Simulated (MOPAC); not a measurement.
# VClOF2 (SMILES [O]=[V]([F])([F])[Cl]): levels of theory compared

We compute a comparison of 5 runs (PM6, PM6-D3, PM6-D3H4, PM6-D3H4X, PM7) of VClOF2. 

Program for the calculation: MOPAC 23.2.5.

2 further runs of the same task are left out: 2 set aside as unsound or not needed.

## (1) The molecule

VClOF2 has 5 atoms, charge 0, and is taken as a singlet. SMILES: `[O]=[V]([F])([F])[Cl]`. Geometry: relaxed at PBE0-D4/def2-TZVP.

Bond lengths: O1–V2 1.540 Å, V2–F3 1.712 Å, V2–F4 1.711 Å, V2–Cl5 2.130 Å. Angles: O1–V2–F3 108.5°, O1–V2–F4 108.5°, O1–V2–Cl5 108.3°, F3–V2–F4 110.9°, F3–V2–Cl5 110.3°, F4–V2–Cl5 110.3°.

## (2) Energy and gradient at PM6 (run 1)

Contents of calc.mop:

```
PM6 1SCF BONDS GRADIENTS DISP AUX(PRECISION=6) THREADS=1
ClF2OV, PM6

O      0.973900 1    -0.657300 1     1.074200 1
V     -0.013900 1    -0.094100 1     0.035200 1
F     -1.498900 1     0.236200 1     0.819500 1
F     -0.222300 1    -1.256700 1    -1.203400 1
Cl     0.811100 1     1.698400 1    -0.767000 1
```

Started as:

```bash
$ mopac calc.mop
```

calc.out:

```text
MOPAC v23.2.5
PM6 CALCULATION RESULTS
[...]
           Empirical Formula: O V F2 Cl  =     5 atoms
      MOLECULAR POINT GROUP   :   Cs
[...]
     SCF FIELD WAS ACHIEVED
[...]
                              SUM =       -224.92282 KCAL/MOL = FINAL HEAT OF FORMATION
          TOTAL ENERGY            =      -1597.52689 EV
          ELECTRONIC ENERGY       =      -3639.57585 EV
          CORE-CORE REPULSION     =       2042.04896 EV
          COSMO AREA              =        112.98 SQUARE ANGSTROMS
          COSMO VOLUME            =        101.52 CUBIC ANGSTROMS
          GRADIENT NORM           =         21.37481          =       9.55910 PER ATOM
          IONIZATION POTENTIAL    =         10.993753 EV
          HOMO LUMO ENERGIES (EV) =        -10.994 -0.419
          NO. OF FILLED LEVELS    =         16
          MOLECULAR WEIGHT        =        140.3907         POINT GROUP:  Cs
[...]
                             CARTESIAN COORDINATES
   1    O        0.973900000    -0.657300000     1.074200000
   2    V       -0.013900000    -0.094100000     0.035200000
   3    F       -1.498900000     0.236200000     0.819500000
   4    F       -0.222300000    -1.256700000    -1.203400000
   5   Cl        0.811100000     1.698400000    -0.767000000
           Empirical Formula: O V F2 Cl  =     5 atoms
      MOLECULAR POINT GROUP   :   Cs
[...]
              NET ATOMIC CHARGES AND DIPOLE CONTRIBUTIONS
  ATOM NO.   TYPE          CHARGE      No. of ELECS.   s-Pop       p-Pop       d-Pop
    1          O          -0.414489        6.4145     1.66385     4.75064
    2          V           1.362238        3.6378     0.63535     0.66294     2.33947
    3          F          -0.357004        7.3570     1.91263     5.44438
    4          F          -0.356971        7.3570     1.91262     5.44436
    5         Cl          -0.233774        7.2338     1.99701     5.23584     0.00092
 DIPOLE           X         Y         Z       TOTAL
 POINT-CHG.     0.011     0.536    -0.389     0.662
 HYBRID        -1.292     0.064    -0.862     1.554
 SUM           -1.281     0.600    -1.251     1.888
[...]
 * JOB ENDED NORMALLY *
[...]
```

Run time: 0.04 s. Hardware: 1 thread of Arm Neoverse N1, shared host.

## (3) Energy and one-electron properties at PM6-D3 (COSMO methanol) (run 2)

Contents of mol.mop:

```
PM6-D3 MULLIK EPS=32.6 1SCF DISP SINGLET LOCALIZE DISP AUX(PRECISION=6) T=10M THREADS=1
properties of ClF2OV
[O]=[V]([F])([F])[Cl]
O     0.000000  0    0.000000  0    0.000000  0   0   0   0
V     1.540281  1    0.000000  0    0.000000  0   1   0   0
F     1.711563  1  108.534700  1    0.000000  0   2   1   0
F     1.711490  1  108.534750  1 -120.637820  1   2   1   3
Cl    2.130072  1  108.261500  1 -119.682230  1   2   1   4
```

Started as:

```bash
$ mopac mol.mop
```

mol.out:

```text
MOPAC v23.2.5
PM6-D3 CALCULATION RESULTS
[...]
           Empirical Formula: O V F2 Cl  =     5 atoms
      MOLECULAR POINT GROUP   :   Cs
[...]
     SCF FIELD WAS ACHIEVED
[...]
                              SUM =       -230.42225 KCAL/MOL = FINAL HEAT OF FORMATION
          VAN DER WAALS AREA      =        112.98 SQUARE ANGSTROMS
          TOTAL ENERGY            =      -1597.72250 EV
          ELECTRONIC ENERGY       =      -1174.49480 EV
          CORE-CORE REPULSION     =       -423.22770 EV
          DIELECTRIC ENERGY       =         -0.21377 EV
          COSMO AREA              =        112.98 SQUARE ANGSTROMS
          COSMO VOLUME            =        101.53 CUBIC ANGSTROMS
          IONIZATION POTENTIAL    =         10.854288 EV
          HOMO LUMO ENERGIES (EV) =        -10.854 -0.119
          NO. OF FILLED LEVELS    =         16
[...]
                             CARTESIAN COORDINATES
   1    O        0.000000000     0.000000000     0.000000000
   2    V        1.540281000     0.000000000     0.000000000
   3    F        2.084350816     1.622786473     0.000000000
   4    F        2.084329027    -0.826951835    -1.396194982
   5   Cl        2.207748470    -1.001595693     1.757412863
           Empirical Formula: O V F2 Cl  =     5 atoms
      MOLECULAR POINT GROUP   :   Cs
[...]
              NET ATOMIC CHARGES AND DIPOLE CONTRIBUTIONS
  ATOM NO.   TYPE          CHARGE      No. of ELECS.   s-Pop       p-Pop       d-Pop
    1          O          -0.479986        6.4800     1.66355     4.81644
    2          V           1.479376        3.5206     0.61680     0.63525     2.26857
    3          F          -0.370948        7.3709     1.91257     5.45837
    4          F          -0.370270        7.3703     1.91252     5.45775
    5         Cl          -0.258171        7.2582     1.99688     5.26036     0.00093
 DIPOLE           X         Y         Z       TOTAL
 POINT-CHG.     0.786    -0.179     0.304     0.862
 HYBRID         1.377     0.271    -0.478     1.483
 SUM            2.164     0.092    -0.174     2.172
[...]
 * JOB ENDED NORMALLY *
[...]
```

Run time: 0.06 s. Hardware: 1 thread of Arm Neoverse N1, shared host.

Atomic charges (e):

```
atom  program's own  Mulliken
  O1         -0.480    -0.564
  V2         +1.479    +1.896
  F3         -0.371    -0.416
  F4         -0.370    -0.415
 Cl5         -0.258    -0.500
```

## (4) Energy and gradient at PM6-D3H4 (run 3)

Contents of input.mop:

```
PM6-D3H4 1SCF BONDS GRADIENTS DISP THREADS=1 AUX(PRECISION=6)
ClF2OV charge 0

O      0.973900 1    -0.657300 1     1.074200 1
V     -0.013900 1    -0.094100 1     0.035200 1
F     -1.498900 1     0.236200 1     0.819500 1
F     -0.222300 1    -1.256700 1    -1.203400 1
Cl     0.811100 1     1.698400 1    -0.767000 1
```

Started as:

```bash
$ mopac input.mop
```

input.out:

```text
MOPAC v23.2.5
PM6-D3H4 CALCULATION RESULTS
[...]
           Empirical Formula: O V F2 Cl  =     5 atoms
      MOLECULAR POINT GROUP   :   Cs
[...]
     SCF FIELD WAS ACHIEVED
[...]
                              SUM =       -225.10062 KCAL/MOL = FINAL HEAT OF FORMATION
          TOTAL ENERGY            =      -1597.52689 EV
          ELECTRONIC ENERGY       =      -3639.57585 EV
          CORE-CORE REPULSION     =       2042.04896 EV
          COSMO AREA              =        112.98 SQUARE ANGSTROMS
          COSMO VOLUME            =        101.52 CUBIC ANGSTROMS
          GRADIENT NORM           =         21.87080          =       9.78092 PER ATOM
          IONIZATION POTENTIAL    =         10.993753 EV
          HOMO LUMO ENERGIES (EV) =        -10.994 -0.419
          NO. OF FILLED LEVELS    =         16
          MOLECULAR WEIGHT        =        140.3907         POINT GROUP:  Cs
[...]
                             CARTESIAN COORDINATES
   1    O        0.973900000    -0.657300000     1.074200000
   2    V       -0.013900000    -0.094100000     0.035200000
   3    F       -1.498900000     0.236200000     0.819500000
   4    F       -0.222300000    -1.256700000    -1.203400000
   5   Cl        0.811100000     1.698400000    -0.767000000
           Empirical Formula: O V F2 Cl  =     5 atoms
      MOLECULAR POINT GROUP   :   Cs
[...]
              NET ATOMIC CHARGES AND DIPOLE CONTRIBUTIONS
  ATOM NO.   TYPE          CHARGE      No. of ELECS.   s-Pop       p-Pop       d-Pop
    1          O          -0.414489        6.4145     1.66385     4.75064
    2          V           1.362238        3.6378     0.63535     0.66294     2.33947
    3          F          -0.357004        7.3570     1.91263     5.44438
    4          F          -0.356971        7.3570     1.91262     5.44436
    5         Cl          -0.233774        7.2338     1.99701     5.23584     0.00092
 DIPOLE           X         Y         Z       TOTAL
 POINT-CHG.     0.011     0.536    -0.389     0.662
 HYBRID        -1.292     0.064    -0.862     1.554
 SUM           -1.281     0.600    -1.251     1.888
[...]
 * JOB ENDED NORMALLY *
[...]
```

Wall time 0.04 s (1 thread of Arm Neoverse N1, shared host).

Run 4 isn't shown in full; the table further down has it.

## (5) Energy and gradient at PM7 (run 5)

Contents of job.mop:

```
PM7 1SCF DISP GRADIENTS BONDS AUX(PRECISION=9) THREADS=1
ClF2OV, PM7

O 0.973900 1 -0.657300 1 1.074200 1
V -0.013900 1 -0.094100 1 0.035200 1
F -1.498900 1 0.236200 1 0.819500 1
F -0.222300 1 -1.256700 1 -1.203400 1
Cl 0.811100 1 1.698400 1 -0.767000 1
```

Started as:

```bash
$ mopac job.mop
```

job.out:

```text
MOPAC v23.2.5
PM7 CALCULATION RESULTS
[...]
           Empirical Formula: O V F2 Cl  =     5 atoms
      MOLECULAR POINT GROUP   :   Cs
[...]
     SCF FIELD WAS ACHIEVED
[...]
                              SUM =       -205.66427 KCAL/MOL = FINAL HEAT OF FORMATION
          TOTAL ENERGY            =      -1621.14095 EV
          ELECTRONIC ENERGY       =      -3734.87153 EV
          CORE-CORE REPULSION     =       2113.73058 EV
          COSMO AREA              =        112.98 SQUARE ANGSTROMS
          COSMO VOLUME            =        101.52 CUBIC ANGSTROMS
          GRADIENT NORM           =         40.05578          =       17.91349 PER ATOM
          IONIZATION POTENTIAL    =         11.881447 EV
          HOMO LUMO ENERGIES (EV) =        -11.881 -2.675
          NO. OF FILLED LEVELS    =         16
          MOLECULAR WEIGHT        =        140.3907         POINT GROUP:  Cs
[...]
                             CARTESIAN COORDINATES
   1    O        0.973900000    -0.657300000     1.074200000
   2    V       -0.013900000    -0.094100000     0.035200000
   3    F       -1.498900000     0.236200000     0.819500000
   4    F       -0.222300000    -1.256700000    -1.203400000
   5   Cl        0.811100000     1.698400000    -0.767000000
           Empirical Formula: O V F2 Cl  =     5 atoms
      MOLECULAR POINT GROUP   :   Cs
[...]
              NET ATOMIC CHARGES AND DIPOLE CONTRIBUTIONS
  ATOM NO.   TYPE          CHARGE      No. of ELECS.   s-Pop       p-Pop       d-Pop
    1          O          -0.424047        6.4240     1.74549     4.67856
    2          V           1.476503        3.5235     0.15767     0.69018     2.67564
    3          F          -0.390186        7.3902     1.92675     5.46344
    4          F          -0.390145        7.3901     1.92674     5.46341
    5         Cl          -0.272125        7.2721     1.98346     5.28602     0.00264
 DIPOLE           X         Y         Z       TOTAL
 POINT-CHG.     0.083     0.364    -0.217     0.431
 HYBRID        -0.732    -0.005    -0.458     0.864
 SUM           -0.649     0.359    -0.675     1.003
[...]
 * JOB ENDED NORMALLY *
[...]
```

Wall time 0.04 s (1 thread of Arm Neoverse N1, shared host).

## (6) All runs side by side

```
run                       level        task                   keywords       partner  heat of formation (kcal/mol)  dipole moment (D)  HOMO energy (eV)  LUMO energy (eV)  wall time
  1                         PM6    gradient                 BONDS DISP          base                       -224.92               1.89            -10.99             -0.42     0.04 s
  2     PM6-D3 (COSMO methanol)  properties  DISP DISP LOCALIZE MULLIK          base                       -230.42               2.17            -10.85             -0.12     0.06 s
  3                    PM6-D3H4    gradient                 BONDS DISP          base                       -225.10               1.89            -10.99             -0.42     0.04 s
  4  PM6-D3H4X (COSMO methanol)  properties  DISP DISP LOCALIZE MULLIK  other method                       -229.22               2.17            -10.85             -0.12     0.06 s
  5                         PM7    gradient                 BONDS DISP          base                       -205.66               1.00            -11.88             -2.67     0.04 s
```

## (7) Results

| quantity | value |
| --- | --- |
| run 5: total energy | -59.57583 Eh |
| run 5: dipole moment | 1.00 D |
| run 5: HOMO energy | -11.88 eV |
| run 5: LUMO energy | -2.67 eV |
| run 5: HOMO–LUMO gap | 9.21 eV |
| run 5: dispersion energy | -0.61 kJ/mol |
| run 5: heat of formation at this unrelaxed shape | -205.7 kcal/mol |
| run 5: largest force on an atom | 1.005 eV/Å |

**Reading.** The dipole moment (its size) runs from 1.00 D (PM7) to 2.17 D (PM6-D3). The two ends differ in method and solvent. The HOMO–LUMO gap runs from 9.21 eV (PM7) to 10.73 eV (PM6-D3). Force-field and semi-empirical energies have zeros of their own, so their totals don't compare. All runs together took 0.24 s, the longest 0.06 s.
